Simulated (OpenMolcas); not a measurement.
# Re⁵⁺ with 5 ligands (hydroxide): CASSCF and CASPT2 levels and susceptibility

Aim: the ligand-field states of Re⁵⁺ in this surrounding, its lowest levels with spin-orbit coupling and its magnetic susceptibility.

The numbers are computed with OpenMolcas 26.06 (state-averaged CASSCF and CASPT2, spin-orbit coupling by RASSI with atomic mean-field integrals), except any that are marked as measured or tabulated.

## 1. What is computed

```
Species                           : Re⁵⁺ (rhenium, Z = 75, 70 electrons)
Basis                             : ANO-RCC-VDZP [7s6p4d2f1g], 183 functions with the ligands
Scalar Hamiltonian                : DKH2, point nucleus
Inactive shells                   : 1s 2s 2p 3s 3p 3d 4s 4p 4d 4f 5s 5p of the metal, and all ligand shells
Active space                      : 2 electrons in 5 orbitals (5d)
Some configurations of this space : 5d²
Orbitals                          : optimised for each spin and parity, averaged over all roots
```

The outer shells:

5d2
```
5d [↑ ][↑ ][  ][  ][  ]
```

Re⁵⁺ is taken with 5 ligands (hydroxide, ammonia on the axis) in trigonal bipyramid coordination (C3) at 1.94 Å, the axial distance 2.041 Å. Ligand basis ANO-RCC-VDZP. The distances are assumed, not relaxed.

```xyz
15

Re    0.0000    0.0000    0.0000
O     1.9400    0.0000    0.0000
H     2.3499    0.8791    0.0000
O    -0.9700    1.6801    0.0000
H    -1.9363    1.5955    0.0000
O    -0.9700   -1.6801    0.0000
H    -0.4136   -2.4747    0.0000
N     0.0000    0.0000    2.0409
H     0.9457    0.0000    2.4230
H    -0.4729    0.8190    2.4230
H    -0.4729   -0.8190    2.4230
N     0.0000    0.0000   -2.0409
H    -0.9457    0.0000   -2.4230
H     0.4729   -0.8190   -2.4230
H     0.4729    0.8190   -2.4230
```

The work runs as a chain of OpenMolcas steps in one folder; each step below is one input file. Labels, J, g values, rates, χT and fits are worked out afterwards by a script from the matrices that RASSI stores.

## 2. Basis and integrals

a.inp

```
&GATEWAY
Coord
15

Re 0.0 0.0 0.0
O 1.940000 0.000000 0.000000
H 2.349940 0.879119 0.000000
O -0.970000 1.680089 0.000000
H -1.936309 1.595548 0.000000
O -0.970000 -1.680089 0.000000
H -0.413631 -2.474667 0.000000
N 0.000000 0.000000 2.040880
H 0.945728 0.000000 2.422979
H -0.472864 0.819024 2.422979
H -0.472864 -0.819024 2.422979
N 0.000000 0.000000 -2.040880
H -0.945728 0.000000 -2.422979
H 0.472864 -0.819024 -2.422979
H 0.472864 0.819024 -2.422979
Basis=Re.ANO-RCC-VDZP,H.ANO-RCC-VDZP,N.ANO-RCC-VDZP,O.ANO-RCC-VDZP
Group=NoSym
NoMove
AngMom=0.0 0.0 0.0
AMFI
RICD
&SEWARD
```

Started as:

```
$ OMP_NUM_THREADS=1 MOLCAS_MEM=2457 MOLCAS_PROJECT=a pymolcas a.inp > a.log
```

Output:

```text
Basis set label: RE.ANO-RCC...7S6P4D2F1G.

      Electronic valence basis set:
      ------------------
      Associated Effective Charge  75.000000 au
      Associated Actual Charge     75.000000 au
      Nuclear Model: Point charge

      Shell  nPrim  nBasis  Cartesian Spherical Contaminant
         s      24       7        X
         p      21       6        X
         d      15       4                 X
         f      11       2                 X
         g       4       1                 X
                  Relativistic Douglas-Kroll-Hess integrals:
                    - DKH order of Hamiltonian: 2
                    - DKH order of Properties : 0
                  Atomic mean-field integrals
```

## 3. CASSCF: triplets, 10 roots

a.inp

```
&RASSCF
FileOrb=start.orb
Symmetry=1
Spin=3
nActEl=2 0 0
Inactive=59
Ras2=5
CIRoot=10 10 1
SDav=10
CIMx=300
Iter=150 100
PrWF=0.3
OrbListing=Nothing
MaxOrb=0
LevShft=1.0
>>> COPY $Project.JobIph JOB001
```

start.orb holds start orbitals that the driver prepared beforehand, or those of the step before.

Output (excerpt; [...] marks lines left out):

```text
[...]
      Number of active orbitals                  5
[...]
      Spin quantum number                      1.0
[...]
      Active orbitals                            5
[...]
      Number of CSFs                            10
      Number of root(s) required                10
[...]
      Convergence after 19 iterations
[...]
      Natural orbitals and occupation numbers for root  1
      sym 1:   0.006533   0.993467   0.000000   0.993467   0.006533
      Natural orbitals and occupation numbers for root  2
      sym 1:   0.495469   0.504531  -0.000000   0.504531   0.495469
      Natural orbitals and occupation numbers for root  3
      sym 1:   0.500362   0.500362  -0.000000   0.499638   0.499638
::    RASSCF root number  1 Total energy: -17015.05561461
::    RASSCF root number  2 Total energy: -17014.99071291
::    RASSCF root number  3 Total energy: -17014.98311659
[...]
::    RASSCF root number  7 Total energy: -17014.83524335
::    RASSCF root number  8 Total energy: -17014.83524334
::    RASSCF root number  9 Total energy: -17014.79392130
::    RASSCF root number 10 Total energy: -17014.79392127
```

## 4. Reference wave functions, singlets, 15 roots

a.inp

```
&RASSCF
FileOrb=start.orb
Symmetry=1
Spin=1
nActEl=2 0 0
Inactive=59
Ras2=5
CIRoot=15 15 1
SDav=15
CIMx=300
Iter=150 100
PrWF=0.3
OrbListing=Nothing
MaxOrb=0
LevShft=1.0
>>> COPY $Project.JobIph JOB002
```

Output (excerpt; [...] marks lines left out):

```text
[...]
      Number of active orbitals                  5
[...]
      Spin quantum number                      0.0
[...]
      Active orbitals                            5
[...]
      Number of CSFs                            15
      Number of root(s) required                15
[...]
      Convergence after 15 iterations
[...]
      Natural orbitals and occupation numbers for root  1
      sym 1:   0.000201   0.999539   0.000609   0.999541   0.000110
      Natural orbitals and occupation numbers for root  2
      sym 1:   0.000414   0.999540   0.000004   0.999540   0.000502
      Natural orbitals and occupation numbers for root  3
      sym 1:   0.000496   0.939534   0.060218   0.939533   0.060218
::    RASSCF root number  1 Total energy: -17015.01150359
::    RASSCF root number  2 Total energy: -17015.01150358
::    RASSCF root number  3 Total energy: -17014.97782566
[...]
::    RASSCF root number 12 Total energy: -17014.81612523
::    RASSCF root number 13 Total energy: -17014.74604078
::    RASSCF root number 14 Total energy: -17014.74604075
::    RASSCF root number 15 Total energy: -17014.60323359
```

## 5. State interaction with spin-orbit coupling

a.inp

```
&RASSI
NrOfJobIphs=2 10 15
1 2 3 4 5 6 7 8 9 10
1 2 3 4 5 6 7 8 9 10 11 12 13 14 15
IphNames
JOB001
JOB002
EJob
SpinOrbit
DIPRint=1.0
SOCoupling=1000.0
Subsets=2
Property=9
'ANGMOM' 1 'ANGMOM' 2 'ANGMOM' 3 'MLTPL  1' 1 'MLTPL  1' 2 'MLTPL  1' 3
'AMFI' 1 'AMFI' 2 'AMFI' 3
SOProperty=3
'ANGMOM' 1 'ANGMOM' 2 'ANGMOM' 3
```

Started as:

```
$ OMP_NUM_THREADS=1 MOLCAS_MEM=2457 MOLCAS_PROJECT=a pymolcas a.inp > a.log
```

Output (excerpt; [...] marks lines left out):

```text
SPIN-FREE ENERGIES:
  (Shifted by EMIN (a.u.) =     -17015.0556146134)
 SF State       Relative EMIN(au)   Rel lowest level(eV)    D:o, cm**(-1)
     1             0.0000000000        0.0000000000              0.0000
    11             0.0441110274        1.2003222041           9681.2515
    12             0.0441110335        1.2003223703           9681.2528
     2             0.0649017058        1.7660653856          14244.2780
     3             0.0724980234        1.9727717175          15911.4770
    13             0.0777889569        2.1167453509          17072.7026
     4             0.0786886941        2.1412284488          17270.1721
     5             0.0786886964        2.1412285103          17270.1726
    14             0.1016130124        2.7650309288          22301.4784
    15             0.1016130136        2.7650309619          22301.4787
[...]
Eigenvalues of complex Hamiltonian:
   -----------------------------------
  (Shifted by EMIN (a.u.) =     -17015.0556146134)
 SO State       Relative EMIN(au)   Rel lowest level(eV)    D:o, cm**(-1)
     1            -0.0062388186        0.0000000000              0.0000
     2            -0.0037917983        0.0665868147            537.0589
     3            -0.0037917983        0.0665868137            537.0589
     4             0.0333261991        1.0766189775           8683.5177
     5             0.0333262022        1.0766190630           8683.5184
     6             0.0604400283        1.8144238572          14634.3153
     7             0.0604400323        1.8144239645          14634.3162
     8             0.0641888286        1.9164339100          15457.0819
     9             0.0679543286        2.0188983848          16283.5136
    10             0.0717417731        2.1219600003          17114.7616
    11             0.0722243400        2.1350913149          17220.6728
[...]
```

These steps: 2.4 min of run time, 1 thread of Arm Neoverse V1, shared host.

States without spin-orbit coupling:

| state | degeneracy | E (cm-1) |
| --- | --- | --- |
| triplet | 1 | 0 |
| singlet | 2 | 9681 |
| triplet | 1 | 14244 |
| triplet | 1 | 15911 |
| singlet | 1 | 17073 |
| triplet | 2 | 17270 |
| singlet | 2 | 22301 |
| singlet | 1 | 23963 |
| singlet | 1 | 26839 |
| triplet | 1 | 35714 |
| singlet | 2 | 40380 |
| singlet | 1 | 46414 |
| triplet | 2 | 48366 |
| singlet | 2 | 52562 |
| triplet | 2 | 57435 |
| singlet | 2 | 67944 |
| singlet | 1 | 99286 |

With spin-orbit coupling:

```json
{"E (cm-1)": "0.0", "Degeneracy": "1", "2S+1": "3", "g": ""}
{"E (cm-1)": "537.1", "Degeneracy": "2", "2S+1": "3", "g": "0.00 0.00 3.85"}
{"E (cm-1)": "8684", "Degeneracy": "2", "2S+1": "1", "g": "0.00 0.00 1.62"}
{"E (cm-1)": "14634", "Degeneracy": "2", "2S+1": "3", "g": "0.00 0.00 0.26"}
{"E (cm-1)": "15457", "Degeneracy": "1", "2S+1": "3", "g": ""}
{"E (cm-1)": "16284", "Degeneracy": "1", "2S+1": "3", "g": ""}
{"E (cm-1)": "17115", "Degeneracy": "1", "2S+1": "3", "g": ""}
{"E (cm-1)": "17221", "Degeneracy": "2", "2S+1": "3", "g": "0.00 0.00 0.18"}
{"E (cm-1)": "18136", "Degeneracy": "1", "2S+1": "3", "g": ""}
{"E (cm-1)": "18878", "Degeneracy": "2", "2S+1": "3", "g": "0.00 0.00 4.05"}
{"E (cm-1)": "19659", "Degeneracy": "2", "2S+1": "3", "g": "0.00 0.00 6.85"}
{"E (cm-1)": "20173", "Degeneracy": "1", "2S+1": "1", "g": ""}
{"E (cm-1)": "24692", "Degeneracy": "2", "2S+1": "1", "g": "0.00 0.00 0.20"}
{"E (cm-1)": "25160", "Degeneracy": "1", "2S+1": "1", "g": ""}
{"E (cm-1)": "28015", "Degeneracy": "1", "2S+1": "1", "g": ""}
{"E (cm-1)": "36503", "Degeneracy": "1", "2S+1": "3", "g": ""}
{"E (cm-1)": "37665", "Degeneracy": "2", "2S+1": "3", "g": "0.00 0.00 3.82"}
{"E (cm-1)": "42097", "Degeneracy": "2", "2S+1": "1", "g": "0.00 0.00 2.94"}
{"E (cm-1)": "48273", "Degeneracy": "1", "2S+1": "3", "g": ""}
{"E (cm-1)": "48314", "Degeneracy": "1", "2S+1": "3", "g": ""}
{"E (cm-1)": "49248", "Degeneracy": "2", "2S+1": "3", "g": "0.00 0.00 1.38"}
{"E (cm-1)": "49284", "Degeneracy": "1", "2S+1": "1", "g": ""}
{"E (cm-1)": "50831", "Degeneracy": "2", "2S+1": "3", "g": "0.00 0.00 5.18"}
{"E (cm-1)": "53382", "Degeneracy": "2", "2S+1": "1", "g": "0.00 0.00 0.62"}
```

Principal g values are given for doublets only; a zero marks a field direction without first-order Zeeman splitting.

Powder χT (cm³ K/mol): 0.00 at 2 K, 0.01 at 5 K, 0.02 at 10 K, 0.03 at 20 K, 0.08 at 50 K, 0.16 at 100 K, 0.24 at 150 K, 0.32 at 200 K, 0.39 at 250 K, 0.44 at 300 K.

The orbitals of the open shell are 60 to 79 % metal; the Mulliken charge of the metal is +2.14 e.

## 6. CASPT2: IPEA 0.25, imaginary shift 0.1 (29 orbitals frozen, the lowest in energy)

a.inp

```
>>> COPY JOB001 $Project.JobIph
&CASPT2
Multistate=10 1 2 3 4 5 6 7 8 9 10
NoMult
Frozen=29
IPEA=0.25
Imaginary=0.1
MaxIter=60
WThr=0.0 0.3 0.05
PrWF=0.5
NoMix
>>> COPY JOB002 $Project.JobIph
&CASPT2
Multistate=15 1 2 3 4 5 6 7 8 9 10 11 12 13 14 15
NoMult
Frozen=29
IPEA=0.25
Imaginary=0.1
MaxIter=60
WThr=0.0 0.3 0.05
PrWF=0.5
NoMix
```

Started as:

```
$ OMP_NUM_THREADS=1 MOLCAS_MEM=2457 MOLCAS_PROJECT=a pymolcas a.inp > a.log
```

Output:

```text
Orbital specifications:
      -----------------------

      Symmetry species                           1
                                                 a
      Frozen orbitals                           29
      Inactive orbitals                         30
      Active orbitals                            5
      Secondary orbitals                       119
      Deleted orbitals                           0
      Number of basis functions                183
Type of calculation                        SS-CASPT2
      Fock operator                              state-specific
      IPEA shift                                 0.25
      Real shift                                 0.00
      Imaginary shift                            0.10
      The input orbitals will be transformed to quasi-canonical
Reference energy:      -17015.0556146134
      E2 (Non-variational):      -1.9951188543
      Shift correction:          -0.0018950537
      E2 (Variational):          -1.9970139080
      Total energy:          -17017.0526285215
      Residual norm:              0.0000001470
      Reference weight:           0.67142
      Contributions to the CASPT2 correlation energy
      Active & Virtual Only:         -0.0025670886
      One Inactive Excited:          -0.1407042852
      Two Inactive Excited:          -1.8518474805
Reference energy:      -17014.9907129076
      E2 (Non-variational):      -2.0027514656
      Shift correction:          -0.0020305000
      E2 (Variational):          -2.0047819657
      Total energy:          -17016.9954948732
      Residual norm:              0.0000001510
      Reference weight:           0.66629
      Contributions to the CASPT2 correlation energy
      Active & Virtual Only:         -0.0023385580
      One Inactive Excited:          -0.1458281708
      Two Inactive Excited:          -1.8545847369
::    CASPT2 Root  1     Total energy: -17017.05262852
::    CASPT2 Root  2     Total energy: -17016.99549487
::    CASPT2 Root  3     Total energy: -17016.99416273
::    CASPT2 Root  4     Total energy: -17016.98665901
::    CASPT2 Root  5     Total energy: -17016.98665877
::    CASPT2 Root  6     Total energy: -17016.90532837
::    CASPT2 Root  7     Total energy: -17016.85381900
::    CASPT2 Root  8     Total energy: -17016.85429552
::    CASPT2 Root  9     Total energy: -17016.81024273
::    CASPT2 Root 10     Total energy: -17016.81029720
Orbital specifications:
      -----------------------

      Symmetry species                           1
                                                 a
      Frozen orbitals                           29
      Inactive orbitals                         30
      Active orbitals                            5
      Secondary orbitals                       119
      Deleted orbitals                           0
      Number of basis functions                183
Type of calculation                        SS-CASPT2
      Fock operator                              state-specific
      IPEA shift                                 0.25
      Real shift                                 0.00
      Imaginary shift                            0.10
      The input orbitals will be transformed to quasi-canonical
Reference energy:      -17015.0115035860
      E2 (Non-variational):      -2.0117548147
      Shift correction:          -0.0021709112
      E2 (Variational):          -2.0139257259
      Total energy:          -17017.0254293120
      Residual norm:              0.0000001325
      Reference weight:           0.66319
      Contributions to the CASPT2 correlation energy
      Active & Virtual Only:         -0.0052274170
      One Inactive Excited:          -0.1451809703
      Two Inactive Excited:          -1.8613464274
Reference energy:      -17015.0115035799
      E2 (Non-variational):      -2.0116693503
      Shift correction:          -0.0021667697
      E2 (Variational):          -2.0138361201
      Total energy:          -17017.0253397000
      Residual norm:              0.0000001302
      Reference weight:           0.66328
      Contributions to the CASPT2 correlation energy
      Active & Virtual Only:         -0.0052261507
      One Inactive Excited:          -0.1452313191
      Two Inactive Excited:          -1.8612118805
::    CASPT2 Root  1     Total energy: -17017.02542931
::    CASPT2 Root  2     Total energy: -17017.02533970
::    CASPT2 Root  3     Total energy: -17017.00144417
::    CASPT2 Root  4     Total energy: -17016.97450147
::    CASPT2 Root  5     Total energy: -17016.97458578
::    CASPT2 Root  6     Total energy: -17016.96440081
::    CASPT2 Root  7     Total energy: -17016.95814457
::    CASPT2 Root  8     Total energy: -17016.89550375
::    CASPT2 Root  9     Total energy: -17016.89562407
::    CASPT2 Root 10     Total energy: -17016.87791221
::    CASPT2 Root 11     Total energy: -17016.84319341
::    CASPT2 Root 12     Total energy: -17016.84330300
::    CASPT2 Root 13     Total energy: -17016.78425144
::    CASPT2 Root 14     Total energy: -17016.78490667
::    CASPT2 Root 15     Total energy: -17016.64429807
```

This run took 9.9 min in all on 1 thread of Arm Neoverse V1, shared host.

SS-CASPT2: lowest energy less the reference's lowest, -1.9970 hartree; reference weights 0.650 to 0.671.

Spin-free states:

| state | degeneracy | E (cm-1) |
| --- | --- | --- |
| triplet | 1 | 0 |
| singlet | 2 | 5979 |
| singlet | 1 | 11234 |
| triplet | 1 | 12539 |
| triplet | 1 | 12832 |
| triplet | 2 | 14479 |
| singlet | 2 | 17138 |
| singlet | 1 | 19364 |
| singlet | 1 | 20737 |
| triplet | 1 | 32329 |
| singlet | 2 | 34472 |
| singlet | 1 | 38346 |
| triplet | 2 | 43581 |
| singlet | 2 | 45954 |
| triplet | 2 | 53192 |
| singlet | 2 | 58830 |
| singlet | 1 | 89618 |

With spin-orbit coupling:

```json
{"E (cm-1)": "0", "Degeneracy": "1", "2S+1": "3", "g": ""}
{"E (cm-1)": "680", "Degeneracy": "2", "2S+1": "3", "g": "0.00 0.00 3.77"}
{"E (cm-1)": "5700", "Degeneracy": "2", "2S+1": "1", "g": "0.00 0.00 1.99"}
{"E (cm-1)": "11980", "Degeneracy": "1", "2S+1": "1", "g": ""}
{"E (cm-1)": "12260", "Degeneracy": "2", "2S+1": "3", "g": "0.00 0.00 0.01"}
{"E (cm-1)": "14070", "Degeneracy": "1", "2S+1": "3", "g": ""}
{"E (cm-1)": "14330", "Degeneracy": "2", "2S+1": "3", "g": "0.00 0.00 0.24"}
{"E (cm-1)": "14360", "Degeneracy": "1", "2S+1": "3", "g": ""}
{"E (cm-1)": "15670", "Degeneracy": "1", "2S+1": "3", "g": ""}
{"E (cm-1)": "16390", "Degeneracy": "2", "2S+1": "3", "g": "0.00 0.00 4.05"}
{"E (cm-1)": "16700", "Degeneracy": "1", "2S+1": "3", "g": ""}
{"E (cm-1)": "17420", "Degeneracy": "2", "2S+1": "3", "g": "0.00 0.00 6.94"}
{"E (cm-1)": "20490", "Degeneracy": "2", "2S+1": "1", "g": "0.00 0.00 0.19"}
{"E (cm-1)": "20890", "Degeneracy": "1", "2S+1": "1", "g": ""}
{"E (cm-1)": "22260", "Degeneracy": "1", "2S+1": "1", "g": ""}
{"E (cm-1)": "32990", "Degeneracy": "1", "2S+1": "3", "g": ""}
{"E (cm-1)": "34560", "Degeneracy": "2", "2S+1": "3", "g": "0.00 0.00 3.84"}
{"E (cm-1)": "36580", "Degeneracy": "2", "2S+1": "1", "g": "0.00 0.00 2.96"}
{"E (cm-1)": "41970", "Degeneracy": "1", "2S+1": "1", "g": ""}
{"E (cm-1)": "43820", "Degeneracy": "1", "2S+1": "3", "g": ""}
{"E (cm-1)": "43960", "Degeneracy": "1", "2S+1": "3", "g": ""}
{"E (cm-1)": "44640", "Degeneracy": "2", "2S+1": "3", "g": "0.00 0.00 1.42"}
{"E (cm-1)": "46300", "Degeneracy": "2", "2S+1": "3", "g": "0.00 0.00 5.14"}
{"E (cm-1)": "47610", "Degeneracy": "2", "2S+1": "1", "g": "0.00 0.00 0.94"}
```

Powder χT (cm³ K/mol): 0.00 at 2 K, 0.01 at 5 K, 0.01 at 10 K, 0.02 at 20 K, 0.06 at 50 K, 0.11 at 100 K, 0.17 at 150 K, 0.22 at 200 K, 0.28 at 250 K, 0.33 at 300 K.

(Continued in part 2 of 2.)
